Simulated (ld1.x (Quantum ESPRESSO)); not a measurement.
# Zn: generating and testing a PAW potential

Aim: build the potential from the settings below, then test how well it stands in for the atom: other configurations, scattering, ghost states and the plane-wave cutoff that it needs.

The numbers are computed with ld1.x (Quantum ESPRESSO) 7.5 (PBEsol, scalar-relativistic, spin-unpolarised reference atom).

## 1. Starting point

The settings as typed:

```json
{"element": "zinc (Zn, Z = 30)", "type": "PAW", "frozen core": "[Ne]", "valence charge": "20", "reference configuration": "3s2 3p6 3d10 4s2 4p0", "partial waves": "3s (bound): rcut 1.00, rcutus 1.20 bohr; 4s (bound): rcut 1.00, rcutus 1.20 bohr; 3p (bound): rcut 1.05, rcutus 1.40 bohr; 4p (bound, empty): rcut 1.05, rcutus 1.40 bohr; 3d (bound): rcut 0.75, rcutus 1.00 bohr; 3d channel at 0.25 Ry: rcut 0.75, rcutus 1.00 bohr", "local potential": "all-electron potential smoothed inside 0.95 bohr (lloc = -2)", "core correction": "Bessel-smoothed model core, default radius (core density twice the valence density)", "augmentation charge": "BESSEL, radius 0.75 bohr"}
```

An earlier all-electron run gives the scale for the radii.

All-electron outer shells of the reference configuration (PBEsol, scalar-relativistic, ld1.x):

```tsv
shell	level (eV)	outermost node (bohr)	outermost maximum (bohr)
2s	-1157.28	0.07	0.19
2p	-1003.46	–	0.15
3s	-128.92	0.28	0.59
3p	-83.26	0.25	0.59
3d	-10.17	–	0.56
4s	-6.00	0.85	2.09
4p	-1.07	0.92	3.04
```

## 2. Generation

Input file Zn.in:

```
 &input
   title='Zn', zed=30., rel=1, dft='PBESOL', iswitch=3,
   config='[Ar] 3d10 4s2 4p0',
   nld=3, rlderiv=1.55, eminld=-11.0, emaxld=5.0, deld=0.04
 /
 &inputp
   pseudotype=3, lpaw=.true., tm=.true., lloc=-2, rcloc=0.95,
   nlcc=.true., new_core_ps=.true.,
   which_augfun='BESSEL', rmatch_augfun=0.75,
   file_pseudopw='Zn.UPF', file_wfcaegen='ae.wfc', file_wfcncgen='nc.wfc', file_beta='beta', file_chi='chi', file_wfcusgen='us.wfc'
 /
6
3S  1  0   2.00   0.00  1.00  1.20  0.0
4S  2  0   2.00   0.00  1.00  1.20  0.0
3P  2  1   6.00   0.00  1.05  1.40  0.0
4P  3  1   0.00   0.00  1.05  1.40  0.0
3D  3  2  10.00   0.00  0.75  1.00  0.0
3D  3  2   0.00   0.25  0.75  1.00  0.0
 &test
   configts(1)='3s2 3p6 3d10 4s2 4p0'
 /
```

Run with:

```sh
$ ld1.x < Zn.in > Zn.out
```

Output in Zn.out (without the banner and most projector matrices):

```text
     Program LD1 v.7.5
     --------------------------- All-electron run ----------------------------

     Zn
     scalar relativistic calculation

     atomic number is 30.00
     dft =PBESOL   lsd =0 sic =0 latt =0  beta=0.20 tr2=1.0E-14
     Exchange-correlation= PBESOL
                           (   1   4  10   8   0   0   0)
     mesh =1201 r(mesh) =  99.36527 a.u. xmin = -7.00 dx = 0.01250
     1 Ry =  13.60569312 eV, c = 137.03599908

     n l     nl                  e(Ry)          e(Ha)          e(eV)
     1 0     1S 1( 2.00)      -699.5044      -349.7522     -9517.2419
     2 0     2S 1( 2.00)       -85.0583       -42.5292     -1157.2776
     2 1     2P 1( 6.00)       -73.7533       -36.8766     -1003.4647
     3 0     3S 1( 2.00)        -9.4756        -4.7378      -128.9227
     3 1     3P 1( 6.00)        -6.1192        -3.0596       -83.2557
     3 2     3D 1(10.00)        -0.7474        -0.3737       -10.1684
     4 0     4S 1( 2.00)        -0.4408        -0.2204        -5.9977
     4 1     4P 1( 0.00)        -0.0790        -0.0395        -1.0753

     final scf error:  5.9E-15 reached in  28 iterations

     Etot =   -3589.203378 Ry,   -1794.601689 Ha,  -48833.599715 eV

     Ekin =    3645.971382 Ry,    1822.985691 Ha,   49605.967760 eV
     Encl =   -8652.161112 Ry,   -4326.080556 Ha, -117718.648944 eV
     Eh   =    1557.122957 Ry,     778.561478 Ha,   21185.737103 eV
     Exc  =    -140.136604 Ry,     -70.068302 Ha,   -1906.655635 eV

     normalization and overlap integrals

     s(1S/1S) =  1.000000  <r> =   0.0503  <r2> =    0.0034  r(max) =   0.0329
     s(2S/2S) =  1.000000  <r> =   0.2264  <r2> =    0.0604  r(max) =   0.1894
     s(2P/2P) =  1.000000  <r> =   0.1984  <r2> =    0.0483  r(max) =   0.1513
     s(3S/3S) =  1.000000  <r> =   0.6815  <r2> =    0.5371  r(max) =   0.5908
     s(3P/3P) =  1.000000  <r> =   0.7137  <r2> =    0.6024  r(max) =   0.5908
     s(3D/3D) =  1.000000  <r> =   0.9119  <r2> =    1.1332  r(max) =   0.5620
     s(4S/4S) =  1.000000  <r> =   2.6422  <r2> =    8.2026  r(max) =   2.0882
     s(4P/4P) =  1.000000  <r> =   4.2950  <r2> =   22.8714  r(max) =   3.0383

     ------------------------ End of All-electron run ------------------------

     --------------------- Generating PAW atomic setup --------------------

      Generating local potential from pseudized AE potential:
      Matching radius rcloc =   0.9500
      Enforcing V''(0)=0 (lloc=-2)

      Local pseudo, rcloc= 0.950 Estimated cut-off energy=    35.17 Ry

      Computing core charge for nlcc:

       r > 0.31 : true rho core
      Core charge pseudized with two Bessel functions
      Integrated core pseudo-charge :   7.67
      Wfc-us  3S rcutus= 1.190  Estimated cut-off energy=    38.67 Ry
      Wfc-us  4S rcutus= 1.190  Estimated cut-off energy=    79.42 Ry
      Wfc-us  3P rcutus= 1.417  Estimated cut-off energy=    43.10 Ry
      Wfc-us  4P rcutus= 1.417  Estimated cut-off energy=    81.75 Ry
      Wfc-us  3D rcutus= 0.999  Estimated cut-off energy=   115.04 Ry
      Wfc-us  3D rcutus= 0.999  Estimated cut-off energy=   120.64 Ry

     Required augmentation: BESSEL   radius:    0.750000
     Suggested rho cutoff for augmentation: 172.50 Ry

     Estimated PAW energy = -547.000274 Ryd

     The PAW screened D coefficients
     1.49464     2.18708     0.00000     0.00000     0.00000     0.00000
     2.18708     0.61109     0.00000     0.00000     0.00000     0.00000
     0.00000     0.00000    -4.88423     0.07119     0.00000     0.00000
     0.00000     0.00000     0.07119    -0.48196     0.00000     0.00000
     0.00000     0.00000     0.00000     0.00000    -3.73094    -2.29134
     0.00000     0.00000     0.00000     0.00000    -2.29134    -1.40048

     The PAW descreened D coefficients (US)
     0.55986    -1.57277     0.00000     0.00000     0.00000     0.00000
    -1.57277    -1.60138     0.00000     0.00000     0.00000     0.00000
     0.00000     0.00000     9.35810    -2.29433     0.00000     0.00000
     0.00000     0.00000    -2.29433    -2.66079     0.00000     0.00000
     0.00000     0.00000     0.00000     0.00000     1.96190     1.42783
     0.00000     0.00000     0.00000     0.00000     1.42783     1.02781

     ------------------- End of pseudopotential generation -------------------

     [... the all-electron block is printed once more ...]


     Computing logarithmic derivative in   1.55671
     Computing logarithmic derivative in   1.55671
     Computing the partial wave expansion
     R is outside the sphere for l=    0 j= 0.00
     R is outside the sphere for l=    0 j= 0.00
     R is outside the sphere for l=    1 j= 0.00
     R is outside the sphere for l=    1 j= 0.00
     R is outside the sphere for l=    2 j= 0.00
     R is outside the sphere for l=    2 j= 0.00

     ---------------------- Testing the pseudopotential ----------------------

     Zn
     scalar relativistic calculation

     atomic number is 30.00   valence charge is 20.00
     dft = SLA  PW   PSX  PSC   lsd =0 sic =0 latt =0  beta=0.20 tr2=1.0E-14
     mesh =1201 r(mesh) =  99.36527 xmin = -7.00 dx = 0.01250

     n l     nl             e AE (Ry)        e PS (Ry)    De AE-PS (Ry)
     1 0     3S   1( 2.00)       -9.47565       -9.47560       -0.00005
     2 1     3P   1( 6.00)       -6.11918       -6.11910       -0.00008
     3 2     3D   1(10.00)       -0.74737       -0.74733       -0.00004
     2 0     4S   1( 2.00)       -0.44082       -0.44081       -0.00001
     3 1     4P   1( 0.00)       -0.07904       -0.07904        0.00000

     eps = 2.8E-16  iter =  8

     Etot =   -3589.203378 Ry,   -1794.601689 Ha,  -48833.599715 eV
     Etotps =  -547.000160 Ry,    -273.500080 Ha,   -7442.316320 eV

     Ekin =     502.727769 Ry,     251.363885 Ha,    6839.959753 eV
     Encl =   -1312.183985 Ry,    -656.091993 Ha,  -17853.172621 eV
     Ehrt =     402.592864 Ry,     201.296432 Ha,    5477.554961 eV
     Ecxc =    -140.136809 Ry,     -70.068404 Ha,   -1906.658414 eV
     (Ecc =     -47.506815 Ry,     -23.753408 Ha,    -646.363150 eV)

     ---------------------- End of pseudopotential test ----------------------
```

Wall time 2.1 s (1 thread of Neoverse-V1, shared host). This counts the later configuration tests of the new file too.

All-electron and pseudo partial waves u(r) = r·R(r), from the program's wave files:

```csv
r (bohr),4p AE,4p PS,3d AE,3d PS
0.070,-0.0731,0.0193,0.0545,0.0039
0.140,-0.0902,0.0741,0.2420,0.0300
0.210,-0.0361,0.1557,0.4789,0.0942
0.280,0.0383,0.2513,0.6933,0.2018
0.350,0.1015,0.3457,0.8555,0.3459
0.420,0.1423,0.4248,0.9613,0.5092
0.490,0.1597,0.4767,1.0176,0.6689
0.560,0.1576,0.4941,1.0352,0.8028
0.630,0.1409,0.4753,1.0252,0.8948
0.700,0.1142,0.4236,0.9968,0.9388
0.770,0.0812,0.3466,0.9569,0.9392
0.840,0.0446,0.2544,0.9105,0.9083
0.910,0.0065,0.1579,0.8610,0.8614
0.980,-0.0319,0.0662,0.8105,0.8105
1.050,-0.0696,-0.0140,0.7607,0.7607
1.120,-0.1059,-0.0796,0.7123,0.7123
1.190,-0.1406,-0.1311,0.6661,0.6661
1.260,-0.1734,-0.1712,0.6222,0.6222
1.330,-0.2042,-0.2040,0.5808,0.5808
1.400,-0.2330,-0.2330,0.5420,0.5420
1.470,-0.2597,-0.2597,0.5057,0.5057
1.540,-0.2845,-0.2845,0.4718,0.4718
1.610,-0.3075,-0.3075,0.4403,0.4403
1.680,-0.3286,-0.3286,0.4109,0.4109
1.750,-0.3480,-0.3480,0.3836,0.3836
1.820,-0.3657,-0.3657,0.3582,0.3582
```

(Part 1 of 2 ends here.)
